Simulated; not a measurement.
# PaSb (rocksalt): equation of state, part 3 of 4

How stiff is PaSb (rocksalt)? The start comes from a prototype table, not from a measured structure.

DFT PBE+U (U_eff = 3 eV on Pa 5f), scalar-relativistic, plane waves, PAW. Earlier steps stand in the parts before.

## 4. Volume × 1.070

File input.yaml:

```yaml
crystal:
  lattice:
    - [0.0, 3.2171811329, 3.2171811329]
    - [3.2171811329, 0.0, 3.2171811329]
    - [3.2171811329, 3.2171811329, 0.0]
  atoms:
    - { symbol: Pa, position: [0.5, 0.5, 0.5], spin: 1.17 }
    - { symbol: Sb, position: [0.0, 0.0, 0.0] }
basis:
  ecutwfc: 420
  ecutrho_ratio: 4
kpoints:
  mp_grid: { grid: [8, 8, 8] }
hamiltonian:
  xc: pbe
  hubbard:
    sites:
      - { species: Pa, l: f, u_eff: 3.0, starting_ns: start.occupation_matrices }
    ns_hold: { iters: 6 }
scf:
  occupations: { method: gaussian, width: 0.05 }
  lower_state_search: "off"
output:
  forces: true
  stress: true
  eigenvalues: true
  populations: true
  hubbard: { sites: [{ species: Pa, l: f }] }
magnetization:
  spin_polarized: true
```

start.occupation_matrices holds the open shells' occupation matrices from the neighbouring geometry.

Command:

```bash
> dft run input.yaml --threads 2 --pin off --max-ram 3072MiB --backend cpu --events-out ev --progress --plain --runs-dir out
```

The program printed:

```text
Warning: crystal.symmetry: narrowed to the stabiliser of the occupation matrices — unitary ops 48 → 12; lowered by the specified shell (site 0, l: f); largest admitted image defect 6.4e-16, smallest excluded 4.6e-1 — at a splitting's scale: the group the occupation matrices' own texture admits
Warning: RAYON_NUM_THREADS=2 ignored (pool sized by the plan → 2); use --threads N
Pa: projections on atomic orbitals take those of the free atom [Xe 4f14 5d10] 5f2 6s2 6p6 6d1 7s2, of charge +0.00 (hamiltonian.pseudopotentials.projection_atoms); the dataset's partial waves leave at most 6.5e-5 of an orbital's norm unspanned inside its sphere
Sb: projections on atomic orbitals take those of the free atom [Kr] 4d10 5s2 5p3, of charge +0.00 (hamiltonian.pseudopotentials.projection_atoms); the dataset's partial waves leave at most 3.6e-6 of an orbital's norm unspanned inside its sphere
hamiltonian.hubbard.sites[].starting_ns: atoms 0 take their starting occupation matrices from start.occupation_matrices, whose run converged (SHA-256 )
band count auto-derived: 24, from the close of a first SCF at 19 (N_el = 28.0; filled up to band 14; 19 by the electrons, moments and atoms)
Engine: dft, aarch64-unknown-linux-gnu
Pseudopotentials: kind: paw
Pseudopotential: Pa, paw, valence charge 13, recommended cutoff 420 eV (normal), Pa.paw
Pseudopotential: Sb, paw, valence charge 15, recommended cutoff 420 eV (normal), Sb.paw
Functional definition: PBE
  parameter kappa = 0.804
  parameter beta = 0.06672455060314922
  exchange = pbe_x(kappa = kappa, mu = beta*pi^2/3)
  correlation = pbe_c(beta = beta)
Crystal: 2 atoms, lattice volume = 66.597 Å³
Basis set: ecut = 420 eV, 1291 PW (Γ), exchange–correlation on 64×64×64 points (8 copies of the dense FFT grid, shifted against one another)
Bands: 19, of which v1, the nominal top of the filled ones, is band 14 counted from 1 (13 counted from 0)
Symmetry: 12 space group operations
k-points: 65 of 512
Non-local potential: Pa, projectors of the file, l = 0: 3, l = 1: 2, l = 2: 2, l = 3: 3
Non-local potential: Sb, projectors of the file, l = 0: 2, l = 1: 2, l = 2: 2, l = 3: 2
PAW form: soft (Blöchl's): semilocal exchange-correlation on the pseudo side does not see the compensation charge
PAW one-centre angular grid: Pa, 590 points (default); XC on 64 Gauss nodes
PAW one-centre angular grid: Sb, 590 points (default); XC on 64 Gauss nodes
Initial density: superposition of atomic densities (chi_scale 0.1, normalization cell)
Starting moments: Σ|m| = 1.17 μB on 1 of 2 sites
Initial wavefunctions: pseudopotential atomic-orbital guess
Functional: x = pbe(κ = 0.804, μ = 0.2195149727645171), c = pbe(β = 0.06672455060314922)
SCF iter   1: F=—  HF=-20131.846736 eV  |F-HF|=—  |Δ(HF+E_count)|=         —  Δρ=2.52e-2 (↑2.51e-2 ↓2.52e-2)  dr2=1.01e0  dr2_m=2.05e-1  M=1.202 μB ∫|m|=1.238 μB  β_m=1.00  ethr=3.10e-3  ⟨swp⟩=5.9  Hψ=11150  notcnv=0
preconditioner: auto → Kerker (q_TF=auto, 2.361 Å⁻¹)  [metal: Δε(μ)=0.009 eV  Ē_g=5.445 eV  σ=0.050 eV  W_gap=0.10  n_scr=14 (ndim 8)  ℏωp=14.4 eV  f_vac=0.000  D(μ)=1.66/eV (n_scr^D=14)]
spin=Collinear: Kerker preconditioning applied to the charge; magnetization (m = ρ↑ − ρ↓) channel mixes plain (no charge-response kernel on spin).
SCF iter   2: F=—  HF=-20131.838757 eV  |F-HF|=—  |Δ(HF+E_count)|=   7.98e-3  Δρ=1.36e-2 (↑1.36e-2 ↓1.20e-2)  dr2=5.16e-1  dr2_m=3.90e-3  M=1.183 μB ∫|m|=1.247 μB  β_m=1.00  ethr=3.10e-3  ⟨swp⟩=2.0  Hψ=4042  notcnv=0  defer=98
SCF iter   3: F=—  HF=-20131.777623 eV  |F-HF|=—  |Δ(HF+E_count)|=   6.11e-2  Δρ=5.87e-3 (↑5.87e-3 ↓2.81e-3)  dr2=3.45e-2  dr2_m=3.74e-3  M=1.237 μB ∫|m|=1.307 μB  β_m=1.00  ethr=1.84e-3  ⟨swp⟩=4.5  Hψ=5613  notcnv=0  defer=100
SCF iter   4: F=—  HF=-20131.809155 eV  |F-HF|=—  |Δ(HF+E_count)|=   3.15e-2  Δρ=2.35e-3 (↑2.35e-3 ↓2.10e-3)  dr2=1.18e-2  dr2_m=5.43e-5  M=1.235 μB ∫|m|=1.307 μB  β_m=1.00  ethr=1.23e-4  ⟨swp⟩=3.2  Hψ=5161  notcnv=0  defer=89
SCF iter   5: F=—  HF=-20131.827869 eV  |F-HF|=—  |Δ(HF+E_count)|=   1.87e-2  Δρ=5.60e-4 (↑5.56e-4 ↓5.60e-4)  dr2=3.07e-4  dr2_m=4.17e-6  M=1.238 μB ∫|m|=1.311 μB  β_m=0.30  ethr=4.23e-5  ⟨swp⟩=2.7  Hψ=4402  notcnv=0  defer=89
Mixer restart at iter 5: flushing history
spin-set hold released at iteration 5 (site moments contracting): the magnetisation degrees of freedom join the quasi-Newton model from the next iteration; the mixer history was flushed
SCF iter   6: F=—  HF=-20131.837629 eV  |F-HF|=—  |Δ(HF+E_count)|=   9.76e-3  Δρ=4.16e-4 (↑4.12e-4 ↓4.16e-4)  dr2=1.71e-4  dr2_m=6.72e-6  M=1.240 μB ∫|m|=1.313 μB  β_m=0.65  ethr=1.09e-6  ⟨swp⟩=2.0  Hψ=3823  notcnv=0  defer=89
SCF iter   7: F=—  HF=-20131.847553 eV  |F-HF|=—  |Δ(HF+E_count)|=   9.92e-3  Δρ=8.87e-5 (↑7.44e-5 ↓8.87e-5)  dr2=1.44e-5  dr2_m=1.31e-6  M=1.244 μB ∫|m|=1.316 μB  β_m=0.65  ethr=6.12e-7  ⟨swp⟩=2.2  Hψ=4729  notcnv=0  defer=90
Mixer restart at iter 7: flushing history
SCF iter   8: F=—  HF=-20131.847583 eV  |F-HF|=—  |Δ(HF+E_count)|=         —  Δρ=5.51e-5 (↑4.81e-5 ↓5.51e-5)  dr2=5.92e-6  dr2_m=6.12e-7  M=1.244 μB ∫|m|=1.317 μB  β_m=0.65  ethr=5.15e-8  ⟨swp⟩=1.8  Hψ=2797  notcnv=0  defer=89
SCF iter   9: F=—  HF=-20131.847590 eV  |F-HF|=—  |Δ(HF+E_count)|=   7.33e-6  Δρ=3.57e-5 (↑3.57e-5 ↓3.30e-5)  dr2=2.69e-6  dr2_m=2.98e-7  M=1.245 μB ∫|m|=1.318 μB  β_m=0.82  ethr=2.11e-8  ⟨swp⟩=1.6  Hψ=2559  notcnv=0  defer=89
SCF iter  10: F=—  HF=-20131.847594 eV  |F-HF|=—  |Δ(HF+E_count)|=   3.62e-6  Δρ=1.75e-5 (↑1.75e-5 ↓7.50e-6)  dr2=3.27e-7  dr2_m=4.95e-8  M=1.245 μB ∫|m|=1.318 μB  β_m=0.91  ethr=9.62e-9  ⟨swp⟩=2.0  Hψ=3147  notcnv=0  defer=89
SCF iter  11: F=—  HF=-20131.847595 eV  |F-HF|=—  |Δ(HF+E_count)|=   9.16e-7  Δρ=1.28e-5 (↑1.28e-5 ↓2.41e-6)  dr2=5.87e-8  dr2_m=3.11e-8  M=1.245 μB ∫|m|=1.318 μB  β_m=0.96  ethr=3.57e-10  ⟨swp⟩=9.1  Hψ=12518  notcnv=0
SCF iter  12: F=—  HF=-20131.847595 eV  |F-HF|=—  |Δ(HF+E_count)|=   4.97e-7  Δρ=8.91e-6 (↑8.91e-6 ↓1.70e-6)  dr2=3.90e-8  dr2_m=1.37e-8  M=1.245 μB ∫|m|=1.318 μB  β_m=0.98  ethr=2.10e-10  ⟨swp⟩=5.0  Hψ=10790  notcnv=0
SCF iter  13: F=-20131.847596 eV  HF=-20131.847596 eV  |F-HF|=1.48e-8  |Δ(HF+E_count)|=   4.14e-7  Δρ=4.02e-6 (↑4.02e-6 ↓2.08e-6)  dr2=1.89e-8  dr2_m=2.51e-9  M=1.245 μB ∫|m|=1.318 μB  ethr=1.39e-10  ⟨swp⟩=5.2  Hψ=10826  notcnv=0
SCF 1, on 19 bands, converged in 13 iterations: F = -20131.847596 eV; the run's SCF on all bands comes behind
The result of the SCF on 19 bands, without a stress, told ahead of the SCF on all bands, whose result is the run's:
SCF converged after 13 iterations
Magnetization: 1.2451 μB (14.6226 up, 13.3774 down)
Absolute magnetization: 1.3121 μB (∫|ρ↑−ρ↓|, with the PAW one-centre terms)
Spin contamination: 0.0103 ħ² per cell (⟨S²⟩ above its minimum at these occupations)
Per-site moments (μB) at R_I (Å): [(1.0830523324152452, 1.32708721732125), (-0.027540056250048565, 1.32708721732125)]
Free energy (F): -20131.847596 eV
Harris-Foulkes:  -20131.847596 eV  (|F-HF|=1.48e-8)
Internal energy: -20131.845864 eV  (E = F + TS)
E sigma→0 (E₀):  -20131.846730 eV
Entropy (-TS):   -0.001732 eV (-0.866 meV/atom)
Fermi energy:    12.229613 eV
--- Per-component energies (eV) ---
  E_band       = -188.024680
  E_kinetic    = 448.845450
  E_local      = -2141.835199  (includes V_loc(G=0)·N_el)
  E_nonlocal   = 556.706209
  E_hartree    = 910.203761
  E_xc         = -369.980602
  E_vxc        = -269.881446  (∫ρ·V_xc dr)
  E_hubbard    = 0.702794  (on-site DFT+U / exact-exchange correction)
  E_vhub       = -0.765840  (the Hubbard potential's part of the band-sum identity)
  E_paw        = -17039.595741  (= ΣΔE_a)
  E_vpaw       = -601.503569  (= ΣTr[D̂ρ^β])
  E_aug_tail   = 0.000002  (compensation charges beyond the density's cutoff)
  E_ewald      = -2496.892538
  E_smearing   = -0.001732  (= −TS)
  E_closure    = 0.000000  (closes the sum)
  Σ components = -20131.847596   (vs F -20131.847596, Δ=0.00e0)
--- Specified on-site occupations, and those of the state reported ---
  electrons in the specified blocks: 1.4515 specified, 1.4476 found
  site 0 (l=f) ↑: largest change of an orbital's occupation 0.0043; electrons 1.2557 specified, 1.2588 found; spectral distance 0.0038
  site 0 (l=f) ↓: largest change of an orbital's occupation 0.0013; electrons 0.1958 specified, 0.1888 found; spectral distance 0.0027
--- Forces (eV/Å), atoms counted from 1 ---
  atom   1  Pa     0.00000000    -0.00000000    -0.00000000
  atom   2  Sb    -0.00000000     0.00000000    -0.00000000
  max |Σ_I F_I| component: 2.73e-29 eV/Å
--- Band table (eV; the first three rows and the last of 130) ---
  k-point 0 ↑: bands = ["-31.2982", "-16.5113", "-16.5113", "-16.4756", "-16.4756", "-16.4741", "-7.6026", "-7.5959", "-7.5959", "1.8208", "9.0744", "11.0764", "11.0764", "11.8692", "11.9531", "11.9531", "12.6492", "12.6492", "12.7313"]
  k-point 1 ↑: bands = ["-31.2973", "-16.5120", "-16.5118", "-16.4754", "-16.4753", "-16.4738", "-7.6387", "-7.6019", "-7.5960", "2.0115", "9.0569", "10.2571", "10.5747", "11.4836", "12.0341", "12.1406", "12.2667", "12.8342", "12.9133"]
  k-point 2 ↑: bands = ["-31.2951", "-16.5137", "-16.5131", "-16.4752", "-16.4745", "-16.4730", "-7.7367", "-7.6024", "-7.5964", "2.5191", "8.7366", "9.2288", "9.8443", "10.6362", "12.1951", "12.5476", "12.5589", "12.9519", "13.0703"]
  k-point 64 ↓: bands = ["-30.7029", "-16.5213", "-16.5213", "-16.4815", "-16.4797", "-16.4797", "-7.3880", "-7.0928", "-7.0928", "3.4743", "7.3668", "9.3063", "9.3063", "13.3472", "13.3472", "13.3510", "13.5846", "13.5846", "13.8193"]
Bands: 24, of which v1, the nominal top of the filled ones, is band 14 counted from 1 (13 counted from 0)
Initial density: handed on by an earlier stage of this run
Starting moments: Σ|m| = 1.17 μB on 1 of 2 sites; this step starts from the density that it was given
iter 1 solved again at ethr=2.03e-7 eV; its pass at ethr=3.10e-3 eV (dr2=5.69e-5 eV) is discarded
SCF iter   1: F=—  HF=-20131.847595 eV  |F-HF|=—  |Δ(HF+E_count)|=         —  Δρ=4.15e-6 (↑4.15e-6 ↓2.13e-6)  dr2=1.98e-8  dr2_m=2.59e-9  M=1.245 μB ∫|m|=1.318 μB  β_m=0.30  ethr=2.03e-7  ⟨swp⟩=3.4  Hψ=23273  notcnv=0
eigensolver tolerance schedule: the retry pair's looser diagonalisation over-reported the residual by 2872.35 of it (diagonalisation noise at 0.23 of the residual, at the tolerance the schedule requests for it); recorded, not acted on — ethr = c·dr2/N_el stays at c = 1.0e-1
preconditioner: auto → Kerker (q_TF=auto, 2.361 Å⁻¹)  [metal: Δε(μ)=0.011 eV  Ē_g=5.446 eV  σ=0.050 eV  W_gap=0.12  n_scr=14 (ndim 8)  ℏωp=14.4 eV  f_vac=0.000  D(μ)=1.39/eV (n_scr^D=8)]
spin=Collinear: Kerker preconditioning applied to the charge; magnetization (m = ρ↑ − ρ↓) channel mixes plain (no charge-response kernel on spin).
iter 2 did not close the SCF: its close was put off for a magnetic moment that had not settled (scf_convergence_deferred on its scf_iter line)
SCF iter   2: F=-20131.847596 eV  HF=-20131.847596 eV  |F-HF|=1.30e-8  |Δ(HF+E_count)|=   6.24e-8  Δρ=3.67e-6 (↑3.67e-6 ↓1.76e-6)  dr2=1.40e-8  dr2_m=2.15e-9  M=1.245 μB ∫|m|=1.318 μB  β_m=0.65  ethr=7.07e-11  ⟨swp⟩=6.3  Hψ=12146  notcnv=0
SCF iter   3: F=-20131.847596 eV  HF=-20131.847596 eV  |F-HF|=4.35e-9  |Δ(HF+E_count)|=   4.34e-8  Δρ=2.83e-6 (↑2.83e-6 ↓6.54e-7)  dr2=3.16e-9  dr2_m=1.43e-9  M=1.245 μB ∫|m|=1.318 μB  ethr=4.99e-11  ⟨swp⟩=1.4  Hψ=8663  notcnv=0
SCF 2 converged in 3 iterations: F = -20131.847596 eV  dr2 = 3.16e-9
SCF converged after 16 iterations (13 of them on 19 bands)
Magnetization: 1.2451 μB (14.6226 up, 13.3774 down)
Absolute magnetization: 1.3121 μB (∫|ρ↑−ρ↓|, with the PAW one-centre terms)
Spin contamination: 0.0103 ħ² per cell (⟨S²⟩ above its minimum at these occupations)
Per-site moments (μB) at R_I (Å): [(1.0830648633164324, 1.32708721732125), (-0.027538741703062954, 1.32708721732125)]
Free energy (F): -20131.847596 eV
Harris-Foulkes:  -20131.847596 eV  (|F-HF|=4.35e-9)
Internal energy: -20131.845863 eV  (E = F + TS)
E sigma→0 (E₀):  -20131.846729 eV
Entropy (-TS):   -0.001732 eV (-0.866 meV/atom)
Fermi energy:    12.229578 eV
--- Per-component energies (eV) ---
  E_band       = -188.025631
  E_kinetic    = 448.845983
  E_local      = -2141.836311  (includes V_loc(G=0)·N_el)
  E_nonlocal   = 556.706508
  E_hartree    = 910.204252
  E_xc         = -369.980671
  E_vxc        = -269.881527  (∫ρ·V_xc dr)
  E_hubbard    = 0.702806  (on-site DFT+U / exact-exchange correction)
  E_vhub       = -0.765840  (the Hubbard potential's part of the band-sum identity)
  E_paw        = -17039.595895  (= ΣΔE_a)
  E_vpaw       = -601.503826  (= ΣTr[D̂ρ^β])
  E_aug_tail   = 0.000002  (compensation charges beyond the density's cutoff)
  E_ewald      = -2496.892538
  E_smearing   = -0.001732  (= −TS)
  E_closure    = 0.000000  (closes the sum)
  Σ components = -20131.847596   (vs F -20131.847596, Δ=0.00e0)
--- Specified on-site occupations, and those of the state reported ---
  electrons in the specified blocks: 1.4515 specified, 1.4476 found
  site 0 (l=f) ↑: largest change of an orbital's occupation 0.0044; electrons 1.2557 specified, 1.2588 found; spectral distance 0.0038
  site 0 (l=f) ↓: largest change of an orbital's occupation 0.0013; electrons 0.1958 specified, 0.1888 found; spectral distance 0.0027
--- Forces (eV/Å), atoms counted from 1 ---
  atom   1  Pa     0.00000000     0.00000000     0.00000000
  atom   2  Sb    -0.00000000     0.00000000    -0.00000000
  max |Σ_I F_I| component: 2.02e-29 eV/Å
--- Stress (GPa, compression-positive) ---
       -4.613766       0.081407       0.081407
        0.081407      -4.613766       0.081407
        0.081407       0.081407      -4.613766
  P = ⅓ Tr σ = -4.6138 GPa (-46.138 kbar)
--- Band table (eV; the first three rows and the last of 130) ---
  k-point 0 ↑: bands = ["-31.2982", "-16.5113", "-16.5113", "-16.4756", "-16.4756", "-16.4741", "-7.6026", "-7.5959", "-7.5959", "1.8207", "9.0744", "11.0763", "11.0763", "11.8692", "11.9531", "11.9531", "12.6492", "12.6492", "12.7311", "13.2540", "13.2540", "13.3473", "13.4302", "14.3171"]
  k-point 1 ↑: bands = ["-31.2973", "-16.5120", "-16.5119", "-16.4755", "-16.4753", "-16.4738", "-7.6387", "-7.6019", "-7.5961", "2.0115", "9.0568", "10.2570", "10.5747", "11.4835", "12.0341", "12.1406", "12.2667", "12.8342", "12.9132", "13.2702", "13.2998", "13.4540", "13.8872", "14.5897"]
  k-point 2 ↑: bands = ["-31.2951", "-16.5137", "-16.5132", "-16.4752", "-16.4745", "-16.4731", "-7.7367", "-7.6024", "-7.5965", "2.5190", "8.7366", "9.2287", "9.8442", "10.6361", "12.1950", "12.5476", "12.5588", "12.9518", "13.0702", "13.3516", "13.3994", "13.5549", "13.9616", "16.1922"]
  k-point 64 ↓: bands = ["-30.7029", "-16.5213", "-16.5213", "-16.4815", "-16.4797", "-16.4797", "-7.3879", "-7.0930", "-7.0930", "3.4743", "7.3668", "9.3062", "9.3062", "13.3472", "13.3472", "13.3509", "13.5847", "13.5847", "13.8192", "13.9546", "14.2686", "14.2686", "14.7484", "16.0862"]
Occupation matrices written to <dir>
--- Löwdin populations: 2 sites ---
  site symbol       q [e]    m [muB]
     0     Pa     13.0387     1.3085
     1     Sb     14.9146    -0.0693
  spilling = 0.001671 (of n_electrons = 28.000000)
--- Occupation matrices: 1 shell (run DFT+U table (all-electron-ortho-atomic); ε = 8.91e-3) ---
  Pa0 f_5F: site group Oh (m-3m)
  Pa0 f_5F up     Tr n = 1.2588  λ = 0.019 0.034 0.039 0.039 0.075 0.075 0.978  [xyz 0.99 (A2u 0.99) A2u(0.99) | 3× z(x2-y2) 0.31 (T2u 0.92) T2u(0.92) | 2× z3 0.29 (T1u 0.88) T1u(0.88) | z3 0.33 (T1u 0.99) T1u(0.99)]
  Pa0 f_5F dn     Tr n = 0.1888  λ = 0.009 0.021 0.021 0.021 0.031 0.043 0.043  [xyz 1.00 (A2u 1.00) A2u(1.00) | 3× z(x2-y2) 0.33 (T2u 1.00) T2u(1.00) | z3 0.33 (T1u 1.00) T1u(1.00) | 2× z3 0.33 (T1u 0.99) T1u(0.99)]
  specified occupation → Pa0 f_5F up: matrix, ‖Δ‖_F = 0.0056, Tr Δ = -0.0031, displaced = 0.0064, d_λ = 0.0038; orbital distance = 0.0042
  specified occupation → Pa0 f_5F dn: matrix, ‖Δ‖_F = 0.0027, Tr Δ = +0.0070, displaced = 0.0035, d_λ = 0.0027; orbital distance = 0.0000
  Tr n, λ and their labels are of the run-group-symmetrised matrices; stabiliser: 12 of 96 elements of G0×{1,Θ} (closed), max defect 1.6e-15 at τ = 1.9e-3
```

Wall time 13 s (2 threads of Arm Neoverse V2, shared host); peak memory 0.55 GiB.

Read off: volume 33.299 Å³/atom, pressure -4.61 GPa, a metal on this mesh, moments in the atoms' spheres Pa 1.08 μB.

(Continued in part 4 of 4.)
